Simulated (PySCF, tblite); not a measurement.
# C5H10OSeSi: geometry, infrared bands and NMR shifts

Aim: predict the infrared bands and NMR shifts of C5H10OSeSi (`C=CC(C=C)O[SiH2][SeH]`).

Programs: tblite 0.8.0 and PySCF 2.14.0, with density-fitted response routines of our own. Each step states its level of theory. These are calculated values for one molecule in the gas phase, unless marked as measured. Atoms count from 0, in the outputs and in this text.

## 1. Starting geometry

18 atoms, charge 0, multiplicity 1; geometry from: force field or distance geometry start.

Bonds of the start (Å): C0–C1 1.35, C1–C2 1.50, C2–C3 1.53, C3–C4 1.33, C2–O5 1.40, O5–Si6 1.74, Si6–Se7 2.29, C0–H8 1.08, C0–H9 1.10, C1–H10 1.08, C2–H11 1.11, C3–H12 1.07, C4–H13 1.08, C4–H14 1.09, Si6–H15 1.46, Si6–H16 1.47, Se7–H17 1.54.

## 2. Geometry optimisation with GFN2-xTB

The job: settings as JSON, then the geometry in Å.

```
{"job": {"kind": "relax", "xc": "GFN2-xTB", "basis": "xTB"}, "charge": 0, "multiplicity": 1}
C     -0.909600    -1.138400     2.042900
C     -1.270000    -0.757500     0.799000
C     -0.286800    -0.031100    -0.077700
C     -0.994000     0.414600    -1.357800
C     -1.884100     1.402600    -1.345300
O      0.761500    -0.907600    -0.396800
Si     2.221900    -0.017100    -0.734800
Se     3.146000     0.711800     1.230600
H      0.076400    -0.921500     2.436100
H     -1.632600    -1.664800     2.676100
H     -2.268500    -1.000000     0.452600
H      0.037600     0.874200     0.483700
H     -0.763300    -0.090000    -2.275500
H     -2.132500     1.928000    -0.439000
H     -2.367000     1.709000    -2.277300
H      3.175500    -0.903800    -1.398900
H      1.931600     1.133700    -1.597800
H      3.149200    -0.735900     1.768300
```

The run is started by

```
OMP_NUM_THREADS=1 python probes_run.py task.json out
```

This one command runs all jobs of the session in turn.

The program printed:

```text
step      E/eV     max force
  0    -673.75718    3.090
  1    -674.00277    1.769
  2    -674.11045    1.332
  3    -674.15022    0.426
  4    -674.16797    0.366
  5    -674.17793    0.356
  6    -674.19363    0.364
  7    -674.20739    0.308
  8    -674.21788    0.264
  9    -674.22666    0.224
 10    -674.23415    0.219
 11    -674.24125    0.230
 12    -674.24821    0.209
 13    -674.25535    0.280
 14    -674.26447    0.287
 15    -674.27349    0.193
 16    -674.27919    0.137
 17    -674.28249    0.148
 18    -674.28547    0.183
 19    -674.28922    0.162
 20    -674.29435    0.197
 21    -674.30049    0.217
 22    -674.30654    0.180
 23    -674.31147    0.161
 24    -674.31535    0.204
 25    -674.31922    0.206
 26    -674.32337    0.169
 27    -674.32707    0.163
 28    -674.32983    0.123
 29    -674.33171    0.090
 30    -674.33310    0.081
 31    -674.33441    0.092
 32    -674.33546    0.062
 33    -674.33626    0.058
 34    -674.33706    0.067
 35    -674.33798    0.094
 36    -674.33890    0.088
 37    -674.33967    0.056
 38    -674.34029    0.062
 39    -674.34091    0.094
 40    -674.34162    0.090
 41    -674.34235    0.067
 42    -674.34288    0.051
 43    -674.34332    0.065
 44    -674.34397    0.083
 45    -674.34487    0.084
 46    -674.34595    0.086
 47    -674.34714    0.096
 48    -674.34859    0.091
 49    -674.35056    0.121
 50    -674.35325    0.140
 51    -674.35654    0.141
 52    -674.36033    0.145
 53    -674.36471    0.163
 54    -674.36833    0.224
 55    -674.37260    0.301
 56    -674.37790    0.235
 57    -674.38425    0.176
 58    -674.38712    0.216
 59    -674.39010    0.168
 60    -674.39321    0.154
 61    -674.39576    0.087
 62    -674.39772    0.074
 63    -674.39922    0.082
 64    -674.39994    0.069
 65    -674.40073    0.067
 66    -674.40119    0.072
 67    -674.40160    0.046
 68    -674.40201    0.041
 69    -674.40246    0.059
 70    -674.40286    0.058
 71    -674.40322    0.044
 72    -674.40358    0.044
 73    -674.40390    0.051
 74    -674.40421    0.047
 75    -674.40445    0.034
 76    -674.40467    0.042
 77    -674.40485    0.042
 78    -674.40506    0.035
 79    -674.40535    0.038
 80    -674.40580    0.043
 81    -674.40637    0.050
 82    -674.40696    0.056
 83    -674.40728    0.068
 84    -674.40755    0.076
 85    -674.40786    0.043
 86    -674.40811    0.027
 87    -674.40839    0.040
 88    -674.40870    0.051
 89    -674.40912    0.073
 90    -674.40976    0.083
 91    -674.41064    0.076
 92    -674.41158    0.074
 93    -674.41240    0.073
 94    -674.41289    0.074
 95    -674.41315    0.083
 96    -674.41376    0.052
 97    -674.41453    0.060
 98    -674.41528    0.059
 99    -674.41614    0.070
100    -674.41682    0.069
101    -674.41746    0.060
102    -674.41802    0.044
103    -674.41861    0.057
104    -674.41906    0.060
105    -674.41959    0.054
106    -674.42025    0.069
107    -674.42092    0.057
108    -674.42173    0.066
109    -674.42266    0.069
110    -674.42368    0.072
111    -674.42455    0.075
112    -674.42539    0.073
113    -674.42614    0.085
114    -674.42707    0.076
115    -674.42799    0.056
116    -674.42910    0.067
117    -674.42951    0.040
118    -674.42971    0.030
119    -674.42979    0.027
120    -674.42987    0.022
121    -674.42997    0.023
122    -674.43008    0.021
123    -674.43020    0.026
124    -674.43028    0.025
125    -674.43034    0.022
126    -674.43040    0.024
127    -674.43045    0.019
128    -674.43049    0.010
129    -674.43051    0.009
```

The steps of the relaxation: (not every step is listed)

```
step  energy from step 0 (eV)  largest force (eV/Å)
   0                   0.0000                3.0899
   1                  -0.2456                1.7687
   2                  -0.3533                1.3322
   3                  -0.3930                0.4265
   4                  -0.4108                0.3659
   5                  -0.4207                0.3560
   6                  -0.4365                0.3643
   7                  -0.4502                0.3075
   8                  -0.4607                0.2636
  19                  -0.5320                0.1619
  30                  -0.5759                0.0806
  41                  -0.5852                0.0673
  52                  -0.6032                0.1452
  63                  -0.6420                0.0819
  74                  -0.6470                0.0474
  85                  -0.6507                0.0430
  96                  -0.6566                0.0524
 107                  -0.6637                0.0565
 118                  -0.6725                0.0303
 124                  -0.6731                0.0246
 125                  -0.6732                0.0216
 126                  -0.6732                0.0237
 127                  -0.6733                0.0193
 128                  -0.6733                0.0104
 129                  -0.6733                0.0090
```

Distances of close pairs at the start and the end, largest changes first:

```
   bond  before (Å)  after (Å)  change (Å)
 O5–Si6       1.744      1.607      -0.137
Se7–H17       1.544      1.435      -0.110
  C0–C1       1.350      1.319      -0.031
  C2–C3       1.529      1.502      -0.027
  C0–H9       1.096      1.077      -0.019
 C4–H14       1.093      1.077      -0.017
 C2–H11       1.114      1.098      -0.015
  C2–O5       1.403      1.416      +0.013
```

The end geometry stands in the next job.

## 3. Harmonic vibrations with GFN2-xTB

The job: settings as JSON, then the geometry in Å.

```
{"job": {"kind": "ir", "xc": "GFN2-xTB", "basis": "xTB"}, "charge": 0, "multiplicity": 1}
C     -1.060267    -1.021114     1.995875
C     -0.880390    -1.133488     0.694120
C     -0.256695    -0.062862    -0.158548
C     -1.257981     0.427977    -1.164797
C     -1.805357     1.627357    -1.133318
O      0.857382    -0.620295    -0.831329
Si     2.371855    -0.092804    -0.930641
Se     3.046027     0.654928     1.137301
H     -0.767983    -0.134010     2.534180
H     -1.513914    -1.805607     2.576998
H     -1.164471    -2.027096     0.157189
H      0.071727     0.767811     0.480420
H     -1.507967    -0.289913    -1.933237
H     -1.553951     2.344101    -0.368933
H     -2.533809     1.939934    -1.861687
H      3.065716    -1.309455    -1.303222
H      2.561946     1.073720    -1.783734
H      2.319371    -0.332867     1.881705
```

The program printed:

```text
mode    cm-1     km/mol
  1     -12.6      0.11
  2      36.3      1.30
  3      45.9      1.36
  4      69.6      0.30
  5     100.2      2.66
  6     118.9     19.34
  7     188.6      4.27
  8     249.1      1.06
  9     320.1      0.27
 10     329.6      1.39
 11     353.9     56.68
 12     417.3      0.06
 13     462.5      4.97
 14     485.2     47.16
 15     576.8     53.82
 16     594.3     65.16
 17     626.4     15.11
 18     669.9      4.76
 19     723.5    386.47
 20     754.5    184.59
 21     860.0    115.28
 22     899.1     13.63
 23     900.2     10.66
 24     931.9     20.23
 25     957.7      2.10
 26    1015.1     10.17
 27    1019.6     45.40
 28    1109.2    322.24
 29    1109.6     24.43
 30    1143.4      5.28
 31    1229.3      5.39
 32    1265.6      1.77
 33    1283.7      0.34
 34    1308.5      5.82
 35    1409.9      1.71
 36    1410.1      0.35
 37    1706.6      4.20
 38    1715.7      0.58
 39    2088.3    343.91
 40    2295.0    244.47
 41    2372.9    221.95
 42    2881.4     36.70
 43    3075.4      6.82
 44    3080.3     21.15
 45    3098.6     13.67
 46    3102.2     16.01
 47    3128.3     31.76
 48    3130.4     52.80
```

The strongest bands and the atoms that carry them (share of the mass-weighted mode):

```
cm⁻¹  km/mol                         atoms
 594    65.2  H15 48 %, H16 27 %, H17 16 %
 724   386.5            H16 57 %, H15 24 %
 754   184.6            H15 50 %, H16 43 %
 860   115.3    C2 26 %, O5 18 %, Si6 12 %
1109   322.2              O5 57 %, C2 29 %
2088   343.9                      H17 98 %
2295   244.5                      H16 96 %
2373   221.9                      H15 97 %
```

## 4. Shielding tensors: PBE0/pcSseg-1

Settings changed since step 3:

```diff
@@ -1,2 +1,2 @@
-{"job": {"kind": "ir", "xc": "GFN2-xTB", "basis": "xTB"}, "charge": 0, "multiplicity": 1}
+{"job": {"kind": "nmr", "xc": "PBE0", "basis": "pcSseg-1"}, "charge": 0, "multiplicity": 1}
 C     -1.060267    -1.021114     1.995875
```

With the program's defaults for keys left out, this is: GIAO PBE0/pcSseg-1 NMR shielding, non-relativistic, gas phase.

The program printed:

```text
coarse grid: 69544 points
cycle   1  E = -2961.6851779207  dE = -1.613e-02  |g| = 9.507e-01  |ddm| = 3.943e+00
cycle   2  E = -2961.5784663603  dE =  1.067e-01  |g| = 1.106e+00  |ddm| = 1.396e+00
cycle   3  E = -2961.7782012965  dE = -1.997e-01  |g| = 2.857e-01  |ddm| = 1.076e+00
cycle   4  E = -2961.7918704601  dE = -1.367e-02  |g| = 6.330e-02  |ddm| = 2.527e-01
cycle   5  E = -2961.7926541481  dE = -7.837e-04  |g| = 2.921e-02  |ddm| = 7.327e-02
cycle   6  E = -2961.7928479834  dE = -1.938e-04  |g| = 8.552e-03  |ddm| = 2.833e-02
cycle   7  E = -2961.7928664087  dE = -1.843e-05  |g| = 1.322e-03  |ddm| = 7.960e-03
cycle   8  E = -2961.7928667036  dE = -2.948e-07  |g| = 3.102e-04  |ddm| = 1.206e-03
final grid: 145968 points
cycle   9  E = -2961.7928125078  dE = -6.702e-08  |g| = 3.686e-04  |ddm| = 2.499e-03
cycle  10  E = -2961.7928124990  dE =  8.872e-09  |g| = 4.417e-04  |ddm| = 7.688e-04
cycle  11  E = -2961.7928125356  dE = -3.664e-08  |g| = 5.862e-05  |ddm| = 3.754e-04
cycle  12  E = -2961.7928125364  dE = -7.954e-10  |g| = 1.240e-05  |ddm| = 6.169e-05
converged SCF energy = -2961.7928125364

GIAO shielding tensors (ppm)
atom      isotropic    diamagn.    paramagn.     s11        s22        s33       span
  0 C       65.193     255.445    -190.252    -43.168     75.088    163.658    206.826
  1 C       36.776     257.313    -220.538    -86.927     48.563    148.691    235.617
  2 C      104.475     243.504    -139.029     91.162    103.476    118.786     27.624
  3 C       38.765     256.762    -217.997    -81.133     50.836    146.592    227.726
  4 C       63.844     254.668    -190.824    -46.646     74.841    163.338    209.984
  5 O      264.192     399.370    -135.178    218.767    269.315    304.494     85.727
  6 Si     364.823     880.190    -515.367    307.343    357.715    429.410    122.067
  7 Se    2209.110    3004.383    -795.273   1932.396   2085.753   2609.179    676.783
  8 H       26.243      33.165      -6.921     22.538     25.996     30.196      7.659
  9 H       26.375      29.057      -2.683     23.810     25.487     29.826      6.017
 10 H       25.465      32.154      -6.689     22.930     25.379     28.086      5.156
 11 H       26.679      35.583      -8.904     23.165     26.198     30.673      7.508
 12 H       25.449      31.754      -6.304     23.147     24.890     28.311      5.164
 13 H       26.151      32.568      -6.417     22.821     25.156     30.477      7.656
 14 H       26.276      28.440      -2.164     23.650     25.229     29.949      6.299
 15 H       25.988      28.776      -2.788     20.930     24.792     32.242     11.312
 16 H       25.976      28.851      -2.875     21.730     24.295     31.903     10.172
 17 H       31.360      33.197      -1.837     21.427     26.345     46.309     24.882
```

Wall time 84 s (1 thread of Arm Neoverse N1, shared host); peak memory 1.1 GiB.

Shifts follow as δ = σ(reference) − σ, with reference shieldings (ppm) from runs at the same level and on the same kind of geometry: 1H TMS 31.72, 13C TMS 186.9, 29Si TMS 349.2, 17O H2O 336.1, 77Se Me2Se 1758. The references are single molecules in the gas phase, so shifts against H2O, NH3, PH3, H3PO4 or CFCl3 are not on the usual liquid scales and can be off by tens of ppm. Atoms listed in one row are averaged.

```
   atoms                                environment  σ (ppm)  δ (ppm)
  C1, C3                                  alkene CH     37.8    149.2
  C0, C4                       terminal =CH2 carbon     64.5    122.4
      C2                 allylic sp3 CH bonded to O    104.5     82.5
H10, H12                   hydrogen on an alkene CH    25.46     6.26
H15, H16      hydrogen on a silicon bonded to O, Se    25.98     5.73
 H8, H13         hydrogen on a terminal =CH2 carbon    26.20     5.52
 H9, H14         hydrogen on a terminal =CH2 carbon    26.33     5.39
     H11  hydrogen on an allylic sp3 CH bonded to O    26.68     5.04
     H17        hydrogen on a selenium bonded to Si    31.36     0.36
      O5                     oxygen bonded to C, Si    264.2     71.9
     Si6               silicon bonded to O, Se, 2 H    364.8    -15.7
     Se7                   selenium bonded to Si, H     2209     -451
```

Charges from the same density, by scheme (e):

```
 atoms  Mulliken    IAO  Hirshfeld  ESP fit
C0, C4     -0.13  -0.31      -0.10    -0.41
C1, C3     -0.16  -0.14      -0.04    -0.19
    C2      0.07   0.09       0.05     0.37
    O5     -0.62  -0.64      -0.22    -0.43
   Si6      0.86   0.90       0.36     0.48
   Se7     -0.47  -0.27      -0.11    -0.32
```

Mayer bond orders: C0–C1 1.98, C1–C2 1.00, C2–C3 1.00, C3–C4 1.97, C2–O5 0.80, O5–Si6 1.01, Si6–Se7 0.93.

## 5. Results

```
                                                               quantity                                   value
                              strongest single infrared mode (GFN2-xTB)                    724 cm⁻¹, 386 km/mol
                                           zero-point energy (GFN2-xTB)                           81.0 kcal/mol
13C shifts against TMS (PBE0/pcSseg-1, means over atoms taken as alike)                  149.2, 122.4, 82.5 ppm
 1H shifts against TMS (PBE0/pcSseg-1, means over atoms taken as alike)  6.26, 5.73, 5.52, 5.39, 5.04, 0.36 ppm
                                 17O shifts against H2O (PBE0/pcSseg-1)                                71.9 ppm
                                29Si shifts against TMS (PBE0/pcSseg-1)                               -15.7 ppm
                              77Se shifts against Me2Se (PBE0/pcSseg-1)                                -451 ppm
```

**Reading.** Over 129 steps the energy fell by 0.673 eV; of the close pairs, O5–Si6 changed most, 1.744 to 1.607 Å. The lowest mode is slightly imaginary (13i cm⁻¹), a soft motion within the noise of the Hessian, so the minimum is not strictly shown. The strongest single mode, at 724 cm⁻¹, moves mainly H16. Unscaled tight-binding wavenumbers are off by several per cent, some by more. Its intensities can rank the bands wrongly. C1, C3 (mean) (alkene CH) lies farthest downfield among carbon, at 149.2 ppm; an sp2 carbon of a C=C bond. H10, H12 (mean) (hydrogen on an alkene CH) lies farthest downfield among hydrogen, at 6.26 ppm; a vinylic proton, deshielded by the sp2 carbon and the C=C anisotropy. At PBE0/pcSseg-1: Shielding is most anisotropic at Se7 (span 677 ppm, paramagnetic term -795 ppm). Spin-orbit coupling is left out, which matters for shieldings and couplings at and beside the heavy atoms.
